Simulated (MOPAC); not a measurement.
# C2H8AlNO2 (SMILES NCOC[O][AlH2]), step by step, part 2 of 2

MOPAC 23.2.5. The steps go on from the part before.

### Step 6. Base: vibrational wavenumbers at PM6-DH2 (run 5)

Contents of mol.mop:

```
PM6-DH2 THERMO FORCE AUX(PRECISION=9) THREADS=1
PM6-DH2 frequencies

N -2.093284 1 0.126812 1 0.180641 1
C -0.846631 1 0.796114 1 0.516753 1
O 0.248336 1 -0.212062 1 0.428828 1
C 0.739094 1 -0.554280 1 -0.881742 1
O 2.186759 1 -0.130442 1 -0.785388 1
Al 2.047906 1 0.515614 1 0.969556 1
H -2.260091 1 -0.688734 1 0.765126 1
H -2.129947 1 -0.170335 1 -0.790447 1
H -0.642065 1 1.645714 1 -0.163015 1
H -0.839307 1 1.104088 1 1.582911 1
H 1.927404 1 -1.375193 1 -0.775548 1
H 0.230624 1 -0.087943 1 -1.705027 1
H 1.962590 1 2.073109 1 1.030524 1
H 2.614970 1 -0.449993 1 2.056117 1
```

Command:

```
mopac mol.mop
```

mol.out (excerpt; [...] marks lines left out):

```text
MOPAC v23.2.5
PM6-DH2 CALCULATION RESULTS
[...]
           Empirical Formula: C2 H8 N O2 Al  =    14 atoms
      MOLECULAR POINT GROUP   :   C1
[...]
          *                 WARNING                   *
          *                                           *
[...]
          *              END OF WARNING               *
          *                                           *
[...]
 DIPOLE           X         Y         Z       TOTAL
 POINT-CHG.    -1.072    -0.248    -1.264     1.676
 HYBRID         0.380     0.050     0.590     0.703
 SUM           -0.692    -0.198    -0.674     0.986
          GRADIENT NORM =   0.12377
[...]
         ENERGY IS NOT MEANINGFULL. ZERO POINT ENERGY PRINTED
[...]
 FREQUENCY         -1628.62         C  4 -- H 11         -53.0% (-94.8%)     43.2%
[...]
 FREQUENCY            77.37         N  1 -- C  2         +26.2% (819.2%)      0.0%
[...]
 FREQUENCY          2703.53         C  2 -- H 10         +55.3% ( 73.4%)     96.9%
[...]
 FREQUENCY          2709.66         C  4 -- H 12         +95.5% ( 99.6%)     99.7%
[...]
 FREQUENCY          2799.03         N  1 -- H  8         +49.8% ( 72.0%)     97.4%
[...]
 FREQUENCY          2832.76         N  1 -- H  7         +50.4% ( 69.9%)     97.5%
[...]
           FORCE CONSTANT IN CARTESIAN COORDINATES (Millidynes/A)
    ATOM   CHEMICAL       X               Y               Z
   NUMBER   SYMBOL  FORCE CONSTANT  FORCE CONSTANT  FORCE CONSTANT
      1       N        8.146329        3.274122        6.827514
      2       C        7.629612        5.356594        7.139077
      3       O        3.511907        4.910733        4.478446
      4       C        4.334421        3.459246        5.424654
      5       O        3.951418        1.484970        3.726879
      6      Al        3.670081        5.779326        5.054346
      7       H        1.547681        1.287343        2.967919
      8       H        1.566916        0.767649        3.459922
      9       H        1.309131        1.530929        2.661970
     10       H        1.286781        1.192498        3.031474
[...]
 * JOB ENDED NORMALLY *
[...]
```

It took 0.64 s on 1 thread of Arm Neoverse N1, shared host.

### Step 7. Base: a reaction path at PM6-DH2 (path step 0.1 angstrom) (run 6)

Contents of input.mop:

```
PM6-DH2 CYCLES=60 X-PRIORITY=0.1 SINGLET IRC=1* AUX(PRECISION=9) THREADS=1
C2H8AlNO2, PM6-DH2

N     -2.093284 1     0.126812 1     0.180641 1
C     -0.846631 1     0.796114 1     0.516753 1
O      0.248336 1    -0.212062 1     0.428828 1
C      0.739094 1    -0.554280 1    -0.881742 1
O      2.186759 1    -0.130442 1    -0.785388 1
Al     2.047906 1     0.515614 1     0.969556 1
H     -2.260091 1    -0.688734 1     0.765126 1
H     -2.129947 1    -0.170335 1    -0.790447 1
H     -0.642065 1     1.645714 1    -0.163015 1
H     -0.839307 1     1.104088 1     1.582911 1
H      1.927404 1    -1.375193 1    -0.775548 1
H      0.230624 1    -0.087943 1    -1.705027 1
H      1.962590 1     2.073109 1     1.030524 1
H      2.614970 1    -0.449993 1     2.056117 1
```

Command:

```
mopac input.mop
```

input.out (excerpt; [...] marks lines left out):

```text
MOPAC v23.2.5
PM6-DH2 CALCULATION RESULTS
[...]
          CARTESIAN COORDINATES
    NO.       ATOM           X           Y           Z
     1         N         -2.0933      0.1268      0.1806
     2         C         -0.8466      0.7961      0.5168
     3         O          0.2483     -0.2121      0.4288
     4         C          0.7391     -0.5543     -0.8817
     5         O          2.1868     -0.1304     -0.7854
     6        Al          2.0479      0.5156      0.9696
     7         H         -2.2601     -0.6887      0.7651
     8         H         -2.1299     -0.1703     -0.7904
     9         H         -0.6421      1.6457     -0.1630
    10         H         -0.8393      1.1041      1.5829
    11         H          1.9274     -1.3752     -0.7755
[...]
           Empirical Formula: C2 H8 N O2 Al  =    14 atoms
      MOLECULAR POINT GROUP   :   C1
[...]
          *                 WARNING                   *
          *                                           *
[...]
          *              END OF WARNING               *
          *                                           *
[...]
 DIPOLE           X         Y         Z       TOTAL
 POINT-CHG.    -1.072    -0.248    -1.264     1.676
 HYBRID         0.380     0.050     0.590     0.703
 SUM           -0.692    -0.198    -0.674     0.986
          GRADIENT NORM =   0.15117
[...]
     POINT   POTENTIAL  +  ENERGY LOST   =   TOTAL      ERROR    REF%   MOVEMENT
       1     -10.70854      0.00000        -10.70854   0.00000     1   %  0.0000
[...]
     POINT   POTENTIAL  +  ENERGY LOST   =   TOTAL      ERROR    REF%   MOVEMENT
       1     -10.70857      0.00000        -10.70857   0.00000     1   %  0.0000
[...]
 * JOB ENDED NORMALLY *
[...]
```

Run time: 13 s. Hardware: 1 thread of Arm Neoverse N1, shared host.

The path in brief:

```
step  energy from the first frame kept (eV)
   0                                 0.0000
   3                                 0.0012
   6                                 0.0033
   9                                 0.0074
  12                                 0.0101
  15                                 0.0147
  18                                 0.0201
  21                                 0.0266
  24                                 0.0360
  27                                 0.0588
  30                                 0.1128
  33                                 0.2580
  36                                 0.5497
  39                                 0.8349
  42                                 0.7318
  45                                 0.1063
  48                                -0.6635
  51                                -1.2560
  54                                -1.5785
  57                                -1.6674
  60                                -1.6766
  63                                -1.6800
  66                                -1.6826
  69                                -1.6847
  72                                -1.6860
  74                                -1.6869
```

### Step 8. Outcome

What follows sums up all 2 parts.

```
                                quantity                   value
           run 1, PM6-DH2: dipole moment                  2.70 D
             run 1, PM6-DH2: HOMO energy                -9.88 eV
             run 1, PM6-DH2: LUMO energy                 0.55 eV
           run 1, PM6-DH2: HOMO–LUMO gap                10.42 eV
       run 1, PM6-DH2: heat of formation          -68.9 kcal/mol
              base, run 2: dipole moment                  1.68 D
                base, run 2: HOMO energy                -9.52 eV
                base, run 2: LUMO energy                 0.30 eV
              base, run 2: HOMO–LUMO gap                 9.83 eV
          base, run 2: heat of formation          -42.3 kcal/mol
           run 3, PM6-DH2: dipole moment                  1.39 D
             run 3, PM6-DH2: HOMO energy                -8.59 eV
             run 3, PM6-DH2: LUMO energy                 0.56 eV
           run 3, PM6-DH2: HOMO–LUMO gap                 9.15 eV
       run 3, PM6-DH2: heat of formation           -8.4 kcal/mol
              base, run 4: dipole moment                  0.99 D
                base, run 4: HOMO energy                -8.50 eV
                base, run 4: LUMO energy                 0.72 eV
              base, run 4: HOMO–LUMO gap                 9.22 eV
          base, run 4: heat of formation          -10.7 kcal/mol
          base, run 5: heat of formation          -10.7 kcal/mol
 base, run 5: lowest harmonic wavenumber  1629i cm⁻¹ (imaginary)
base, run 5: highest harmonic wavenumber               2833 cm⁻¹
          base, run 6: heat of formation          -10.7 kcal/mol
```

**Reading.** The optimisation (run 1, PM6-DH2) took 119 steps and changed the energy by -1.640 eV. The optimisation (base, run 2) took 172 steps and changed the energy by -9.118 eV. Bonds broke or formed on the way. 1 mode is imaginary (lowest 1629i cm⁻¹): a first-order saddle point.
